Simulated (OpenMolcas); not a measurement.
**A workflow on CH6AlNO (SMILES [CH3][Al]([NH2])[OH])**

Aim: a single-point energy (HF/ANO-RCC-MB), then the energy (CASSCF(2,2)/ANO-RCC-VDZP), then an energy scan (CASPT2(2,2)/ANO-RCC-VDZP), then the energy along one coordinate (SC-NEVPT2(2,2)/ANO-RCC-VDZP), then the energy along one coordinate (MC-PDFT[tPBE](2,2)/ANO-RCC-VDZP) of CH6AlNO. 

Program for the calculation: OpenMolcas 26.06.

**1. The system as given**

The species is CH6AlNO (10 atoms), meant as a singlet with charge 0. SMILES: `[CH3][Al]([NH2])[OH]`. The shape is that of a PBE0-D4/def2-TZVP optimisation. This is one conformer, not always the lowest.

Bond lengths: C1–Al2 1.941 Å, Al2–N3 1.771 Å, Al2–O4 1.701 Å, C1–H5 1.094 Å, C1–H6 1.094 Å, C1–H7 1.093 Å, N3–H8 1.007 Å, N3–H9 1.006 Å, O4–H10 0.955 Å. Some angles: C1–Al2–N3 121.8°, C1–Al2–O4 118.1°, N3–Al2–O4 120.1°, Al2–C1–H5 111.0°, Al2–C1–H6 110.9°, Al2–C1–H7 112.4°, Al2–N3–H8 123.8°, Al2–N3–H9 126.3°, Al2–O4–H10 124.7°, H5–C1–H6 106.7°.

**2. A single-point energy at HF/ANO-RCC-MB (DKH2) (run 1)**

mol.xyz

```xyz
10

C     -1.256300     1.059400    -0.079900
Al     0.360100    -0.011800    -0.153900
N      0.497500    -1.553400     0.706800
O      1.665800     0.571500    -1.074400
H     -1.627800     1.276900    -1.085300
H     -1.064700     2.023600     0.399900
H     -2.058000     0.565600     0.474700
H     -0.239800    -1.950800     1.265800
H      1.301300    -2.159000     0.719500
H      2.504900     0.126700    -1.170100
```

step1.inp

```
>>> EXPORT MOLCAS_PRINT=2

&GATEWAY
  Coord=mol.xyz
  Basis=ANO-RCC-MB
  Group=NoSym

&SEWARD

&SCF
  PrOrbitals=0

&LOCALISATION
  Occupied
  Freeze
  Pipek-Mezey

&LOCALISATION
  FileOrb=$Project.LocOrb
  Virtual
  Pipek-Mezey
```

Run with:

```bash
$ export MOLCAS_MEM=1860
$ pymolcas step1.inp > step1.log
```

Log, shortened:

```text
--- Start Module: gateway ---
[...]
--- Stop Module: gateway /rc=_RC_ALL_IS_WELL_ ---
[...]
      Basis functions           30
[...]
       Convergence after  10 Iterations
[...]
::    Total SCF energy                               -413.0135789688
[...]
      Total spin, S                                     0.0000000000
[...]
      Total electronic charge=   40.000000
      Total            charge=   -0.000000
[...]
      Dipole Moment (debye):
      Origin of the operator (angstrom)=    0.3606   -0.0045   -0.1571
                   X=  3.5559E-01               Y= -2.0416E+00               Z=  1.0725E+00           Total=  2.3334E+00
      Quadrupole Moment (debye*angstrom):
[...]
--- Start Module: localisation ---
[...]
--- Stop Module: localisation /rc=_RC_ALL_IS_WELL_ ---
--- Start Module: localisation ---
[...]
--- Stop Module: localisation /rc=_RC_ALL_IS_WELL_ ---
[...]
```

Run time: 2.7 s. Hardware: 1 thread of Intel Xeon 6975P-C (Granite Rapids), shared host; peak memory 0.38 GiB.

**3. The energy at CASSCF(2,2)/ANO-RCC-VDZP (DKH2, RICD fitting) (run 2)**

mol.xyz is that of step 2.

step2.input

```
&GATEWAY
 Coord=mol.xyz
 Basis=ANO-RCC-MB
 Group=NoSym

&SEWARD

&RASSCF
 FileOrb=$CurrDir/step1.LocOrb
 Alter=2
 1 10 20
 1 21 29
 Spin=1
 Nactel=2 0 0
 Inactive=19
 Ras2=2
 OrbListing=Nothing
>>> COPY $Project.RunFile RUNFIL1
>>> COPY $Project.RasOrb INPORB

&GATEWAY
 Coord=mol.xyz
 Basis=ANO-RCC-VDZP
 Group=NoSym
 RICD

&SEWARD
>>> COPY $Project.RunFile RUNFIL2

&EXPBAS

&RASSCF
 FileOrb=$Project.ExpOrb
 Spin=1
 Nactel=2 0 0
 Inactive=19
 Ras2=2
 OrbListing=Nothing
 OrbAppear=Compact
```

Run with:

```bash
$ export MOLCAS_MEM=1860
$ pymolcas step2.input > step2.log
```

Log, shortened:

```text
--- Start Module: gateway ---
[...]
      Basis functions           30
[...]
      Number of active orbitals                  2
[...]
      Spin quantum number                      0.0
[...]
      Active orbitals                            2
[...]
      Number of CSFs                             3
[...]
      Number of root(s) required                 1
[...]
      Convergence after 10 iterations
[...]
      printout of CI-coefficients larger than  0.05 for root  1
      energy=    -413.029718
      conf/sym  11     Coeff  Weight
             1  20   0.99540 0.99083
             3  02  -0.09578 0.00917
      Natural orbitals and occupation numbers for root  1
      sym 1:   1.981651   0.018349
      ************************************************************************************************************************
      *                                                    Final results                                                     *
[...]
::    RASSCF root number  1 Total energy:   -413.02971762
[...]
      Basis functions           90
[...]
      Convergence after 13 iterations
[...]
::    RASSCF root number  1 Total energy:   -413.31148777
[...]
      Total electronic charge=   40.000000
      Total            charge=   -0.000000
[...]
```

Run time: 9.6 s. Hardware: 1 thread of Intel Xeon 6975P-C (Granite Rapids), shared host; peak memory 0.38 GiB.

**4. An energy scan at CASPT2(2,2)/ANO-RCC-VDZP (DKH2, RICD fitting, ipea shift 0.25 Eh, pt2 variant SS) (run 3)**

step3.input

```
* CH6AlNO CASPT2
>>> COPY $CurrDir/step2.RasOrb $Project.RasOrb
>>> ForEach K in (1, 2, 3, 4, 5, 6, 7, 8, 9)

&GATEWAY
  Coord=$CurrDir/point$K.xyz
  Basis=ANO-RCC-VDZP
  Group=NoSym
  RICD

&SEWARD

&RASSCF
  FileOrb=$Project.RasOrb
  Spin=1
  Nactel=2 0 0
  Inactive=19
  Ras2=2
  OrbListing=Nothing
  OrbAppear=Compact

&CASPT2
  Imaginary=0.2
  Frozen=8
>>> EndDo
```

Run with:

```bash
$ export MOLCAS_MEM=1860
$ pymolcas step3.input > step3.log
```

Log:

```text
--- Start Module: gateway ---

                                              &GATEWAY

                       available to each process: 1.9 GB of memory, 1 thread

++    Symmetry information:
      ---------------------

                    Character Table for C1

                             E
                    a        1  x, y, xy, Rz, z, xz, Ry, yz, Rx, I
--

++    Basis set information:
      ----------------------

      Basis set label: C.ANO-RCC...3S2P1D.

      Electronic valence basis set:
      ------------------
      Associated Effective Charge   6.000000 au
      Associated Actual Charge      6.000000 au
      Nuclear Model: Point charge

      Shell  nPrim  nBasis  Cartesian Spherical Contaminant
         s      14       3        X
         p       9       2        X
         d       4       1                 X

      Basis set label: AL.ANO-RCC...4S3P1D.

      Electronic valence basis set:
      ------------------
      Associated Effective Charge  13.000000 au
      Associated Actual Charge     13.000000 au
      Nuclear Model: Point charge

      Shell  nPrim  nBasis  Cartesian Spherical Contaminant
         s      17       4        X
         p      12       3        X
         d       5       1                 X

      Basis set label: N.ANO-RCC...3S2P1D.

      Electronic valence basis set:
      ------------------
      Associated Effective Charge   7.000000 au
      Associated Actual Charge      7.000000 au
      Nuclear Model: Point charge

      Shell  nPrim  nBasis  Cartesian Spherical Contaminant
         s      14       3        X
         p       9       2        X
         d       4       1                 X

      Basis set label: O.ANO-RCC...3S2P1D.

      Electronic valence basis set:
      ------------------
      Associated Effective Charge   8.000000 au
      Associated Actual Charge      8.000000 au
      Nuclear Model: Point charge

      Shell  nPrim  nBasis  Cartesian Spherical Contaminant
         s      14       3        X
         p       9       2        X
         d       4       1                 X

      Basis set label: H.ANO-RCC...2S1P.

      Electronic valence basis set:
      ------------------
      Associated Effective Charge   1.000000 au
      Associated Actual Charge      1.000000 au
      Nuclear Model: Point charge

      Shell  nPrim  nBasis  Cartesian Spherical Contaminant
         s       8       2        X
         p       4       1        X
--

++    Molecular structure info:
      -------------------------

                    ************************************************
                    **** Cartesian Coordinates / bohr, angstrom ****
                    ************************************************

     Center  Label                x              y              z                     x              y              z
        1      C1              -2.513789       1.926665      -0.045053             -1.330240       1.019547      -0.023841
        2      AL2              0.540764      -0.097610      -0.184893              0.286160      -0.051653      -0.097841
        3      N3               0.800412      -3.010812       1.441595              0.423560      -1.593253       0.762859
[... 6 lines of this table left out ...]
       10      H10              4.593849       0.164117      -2.105232              2.430960       0.086847      -1.114041

                    ***************************************
                    *    InterNuclear Distances / bohr    *
                    ***************************************

               1 C1            2 AL2           3 N3            4 O4            5 H5            6 H6
    1 C1       0.000000
    2 AL2      3.667089        0.000000
    3 N3       6.129660        3.346584        0.000000
    4 O4       5.905430        3.213875        5.685783        0.000000
[... 5 lines of this table left out ...]
   10 H10      7.607196        4.492627        6.086897        1.803767        8.108084        8.194785

               7 H7            8 H8            9 H9           10 H10
    7 H7       0.000000
    8 H8       6.051186        0.000000
    9 H9       8.186740        2.960559        0.000000
   10 H10      9.203191        7.779754        6.048206        0.000000

                    *******************************************
                    *    InterNuclear Distances / angstrom    *
                    *******************************************

               1 C1            2 AL2           3 N3            4 O4            5 H5            6 H6
    1 C1       0.000000
    2 AL2      1.940540        0.000000
    3 N3       3.243676        1.770936        0.000000
    4 O4       3.125019        1.700709        3.008787        0.000000
[... 5 lines of this table left out ...]
   10 H10      4.025555        2.377396        3.221047        0.954513        4.290613        4.336493

               7 H7            8 H8            9 H9           10 H10
    7 H7       0.000000
    8 H8       3.202150        0.000000
    9 H9       4.332236        1.566660        0.000000
   10 H10      4.870119        4.116869        3.200573        0.000000

[... 155 lines left out ...]
      Convergence after 11 iterations
[... 12 lines left out ...]
      conf/sym  11     Coeff  Weight
[... 14 lines left out ...]
      RASSCF energy for state  1                   -413.29932077
[... 42 lines left out ...]
      Dipole Moment (debye):
[... 109 lines left out ...]
      Imaginary shift                            0.20
[... 51 lines left out ...]
      Total energy:            -413.8783237743
[... 307 lines left out ...]
                                         RASSCF iterations: Energy and convergence statistics
[... 21 lines left out ...]
      energy=    -413.311488
[... 11 lines left out ...]
++    Final optimization conditions:
[... 17 lines left out ...]
      Von Neumann Entropy (Root   1) =  0.06991
[... 96 lines left out ...]
 ###    WARNING: User changed nr of frozen orbitals.                         ###
[... 89 lines left out ...]
      Reference energy:        -413.3114879475
[... 244 lines left out ...]
      Nuclear repulsion energy =  157.32594451
[... 89 lines left out ...]
      printout of CI-coefficients larger than  0.05 for root  1
[... 9 lines left out ...]
      *                                                    Final results                                                     *
[... 19 lines left out ...]
::    RASSCF root number  1 Total energy:   -413.30558351
[... 85 lines left out ...]
      Spin density orbitals for root   1 are written to the SPDORB.1 file
[... 99 lines left out ...]
  FINAL CASPT2 RESULT:
[... 29 lines left out ...]
::    CASPT2 Root  1     Total energy:   -413.88413276
[... 302 lines left out ...]
      Note: transformation to natural orbitals
[... 8 lines left out ...]
      Natural orbitals and occupation numbers for root  1
[... 20 lines left out ...]
      Final state energy(ies):
[... 87 lines left out ...]
      Natural orbitals for root   1 are written to the RASORB.1 file
[... 72 lines left out ...]
 Compute H0 matrices for state    1
[... 34 lines left out ...]
      Reference weight:           0.84064
[... 314 lines left out ...]
      Convergence after 13 iterations
[... 12 lines left out ...]
      conf/sym  11     Coeff  Weight
[... 14 lines left out ...]
      RASSCF energy for state  1                   -413.24169309
[... 42 lines left out ...]
      Dipole Moment (debye):
[... 109 lines left out ...]
      Imaginary shift                            0.20
[... 50 lines left out ...]
      Total energy:            -413.8173747378
[... 306 lines left out ...]
                                         RASSCF iterations: Energy and convergence statistics
[... 21 lines left out ...]
      energy=    -413.197795
[... 11 lines left out ...]
++    Final optimization conditions:
[... 17 lines left out ...]
      Von Neumann Entropy (Root   1) =  0.40555
[... 96 lines left out ...]
 ###    WARNING: User changed nr of frozen orbitals.                         ###
[... 87 lines left out ...]
      Reference energy:        -413.1977950090
[... 243 lines left out ...]
      Nuclear repulsion energy =  154.75826697
[... 89 lines left out ...]
      printout of CI-coefficients larger than  0.05 for root  1
[... 9 lines left out ...]
      *                                                    Final results                                                     *
[... 19 lines left out ...]
::    RASSCF root number  1 Total energy:   -413.16231247
[... 85 lines left out ...]
      Spin density orbitals for root   1 are written to the SPDORB.1 file
[... 96 lines left out ...]
  FINAL CASPT2 RESULT:
[... 27 lines left out ...]
::    CASPT2 Root  1     Total energy:   -413.72995091
[... 303 lines left out ...]
      Note: transformation to natural orbitals
[... 8 lines left out ...]
      Natural orbitals and occupation numbers for root  1
[... 20 lines left out ...]
      Final state energy(ies):
[... 87 lines left out ...]
      Natural orbitals for root   1 are written to the RASORB.1 file
[... 72 lines left out ...]
 Compute H0 matrices for state    1
[... 32 lines left out ...]
      Reference weight:           0.84215
[... 313 lines left out ...]
      Convergence after 38 iterations
[... 12 lines left out ...]
      conf/sym  11     Coeff  Weight
[... 14 lines left out ...]
      RASSCF energy for state  1                   -413.13780566
[... 42 lines left out ...]
      Dipole Moment (debye):
[... 20 lines left out ...]
      LoProp Charges per center

                   C1       AL2      N3       O4       H5       H6       H7       H8       H9       H10
      Nuclear      6.0000  13.0000   7.0000   8.0000   1.0000   1.0000   1.0000   1.0000   1.0000   1.0000
      Electronic  -6.6228 -11.8357  -7.5989  -8.8390  -0.8859  -0.8859  -0.8875  -1.0020  -0.7822  -0.6600

      Total       -0.6228   1.1643  -0.5989  -0.8390   0.1141   0.1141   0.1125  -0.0020   0.2178   0.3400
--

      Natural Bond Order analysis for root number:  1

++    Natural Bond Order analysis
      ---------------------------
      Based on LoProp computed density
      -------------------------------------------------------------------------------------
      Atom A       Atom B       Bond Order
        C1           AL2            0.802
      -------------------------------------------------------------------------------------
      NBO located      1.605 electrons involved in    1 bonds.
      NBO located      0.986 non-bonded electrons on atom C1
      NBO located      0.951 non-bonded electrons on atom AL2
      NBO located      1.000 non-bonded electrons on atom AL2
      NBO located      0.998 non-bonded electrons on atom AL2
      NBO located      0.998 non-bonded electrons on atom AL2
      NBO located      0.997 non-bonded electrons on atom AL2
      NBO located      1.002 non-bonded electrons on atom N3
      NBO located      0.981 non-bonded electrons on atom N3
      NBO located      0.999 non-bonded electrons on atom O4
      NBO located      0.953 non-bonded electrons on atom O4
      The remaining   11.313 electrons are to be considered as diffuse
--

--

      Average orbitals are written to the RASORB file
      Natural orbitals for root   1 are written to the RASORB.1 file
      Spin density orbitals for root   1 are written to the SPDORB.1 file

--- Stop Module: rasscf /rc=_RC_ALL_IS_WELL_ ---
--- Module rasscf spent 6 seconds ---

--- Start Module: caspt2 ---

                                              &CASPT2

                       available to each process: 1.9 GB of memory, 1 thread

 ###############################################################################
 ###    WARNING: User changed nr of frozen orbitals.                         ###
 ###############################################################################

++    Wave function specifications:
      -----------------------------

      Number of closed shell electrons          22
      Number of electrons in active shells       2
      Max number of holes in RAS1 space          0
      Max number of electrons in RAS3 space      0
      Number of inactive orbitals               11
      Number of active orbitals                  2
      Number of secondary orbitals              69
      Spin quantum number                      0.0
      State symmetry                             1
      Number of CSFs                             3
      Number of CASSCF root(s) available         1
      CASPT2 state passed to geometry opt.       1
      A file JOBMIX will be created
      This is a CASSCF or RASSCF reference function
--

++    Orbital specifications:
      -----------------------

      Symmetry species                           1
                                                 a
      Frozen orbitals                            8
      Inactive orbitals                         11
      Active orbitals                            2
      Secondary orbitals                        69
      Deleted orbitals                           0
      Number of basis functions                 90
--

++    CASPT2 specifications:
      ----------------------

      Type of calculation                        SS-CASPT2
      Fock operator                              state-specific
      IPEA shift                                 0.25
      Real shift                                 0.00
      Imaginary shift                            0.20
      The input orbitals will be transformed to quasi-canonical
--

--------------------------------------------------------------------------------
 Estimated memory requirements:
  POLY3 :                   250070
  RHS:                      595676
  SIGMA :                   568780
  PRPCTL:                        0
 Available workspace:    232484812

++ CASPT2 computation for group   1

********************************************************************************
 Multi-State initialization phase begins for group   1
--------------------------------------------------------------------------------
********************************************************************************
 Compute H0 matrices for state    1
--------------------------------------------------------------------------------
--------------------------------------------------------------------------------
 H0 matrices have been computed.

********************************************************************************
  CASPT2 EQUATION SOLUTION
--------------------------------------------------------------------------------

  Total nr of CASPT2 parameters:
   Before reduction:      426416
   After  reduction:      415537

 Variance of |WF0>:       1.9822412789

 The contributions to the second order correlation energy in atomic units.
-----------------------------------------------------------------------------------------------------------------------------
  IT.      VJTU        VJTI        ATVX        AIVX        VJAI        BVAT        BJAT        BJAI        TOTAL       RNORM
-----------------------------------------------------------------------------------------------------------------------------
   1     0.000000   -0.000000    0.000000   -0.006889   -0.009110   -0.000107   -0.041998   -0.495789   -0.553893    0.000936
   2     0.000000   -0.000000    0.000000   -0.006905   -0.009115   -0.000108   -0.042053   -0.495794   -0.553975    0.000066
   3     0.000000   -0.000000    0.000000   -0.006905   -0.009115   -0.000108   -0.042053   -0.495794   -0.553975    0.000011
   4     0.000000   -0.000000    0.000000   -0.006905   -0.009115   -0.000108   -0.042053   -0.495794   -0.553975    0.000002
-----------------------------------------------------------------------------------------------------------------------------

  FINAL CASPT2 RESULT:

      Reference energy:        -413.1378056568
      E2 (Non-variational):      -0.5539745002
      Shift correction:          -0.0028126450
      E2 (Variational):          -0.5567871453
      Total energy:            -413.6945928021
      Residual norm:              0.0000002103
      Reference weight:           0.84566

      Contributions to the CASPT2 correlation energy
      Active & Virtual Only:         -0.0001076116
      One Inactive Excited:          -0.0489574801
      Two Inactive Excited:          -0.5049094085

++ Denominators, etc.
--------------------------------------------------------------------------------------------------------------
 Report on small energy denominators, large coefficients, and large energy contributions.
CASE  SYMM ACTIVE-MIX  NON-ACTIVE INDICES          DENOMINATOR     RHS VALUE       COEFFICIENT     CONTRIBUTION
--

   (Skipping property calculation,
    use PROP keyword to activate)
--

  Total CASPT2 energies:
::    CASPT2 Root  1     Total energy:   -413.69459280

  A NEW JOBIPH FILE NAMED 'JOBMIX' IS PREPARED.
********************************************************************************
--- Stop Module: caspt2 /rc=_RC_ALL_IS_WELL_ ---

>>> END FOREACH

.##################.
.# Happy landing! #.
.##################.

    Timing: Wall=66.18 User=57.80 System=7.34
```

It took 67 s on 1 thread of Intel Xeon 6975P-C (Granite Rapids), shared host; peak memory 0.083 GiB.

The scan, from its lowest point:

```tsv
H8–N3 (Å)	energy (kJ/mol)
0.906	31.6
1.007	0.0
1.108	16.4
1.259	82.2
1.460	191.6
1.712	316.0
2.014	421.2
2.417	493.5
3.021	514.0
```

(Continued in part 2 of 3.)
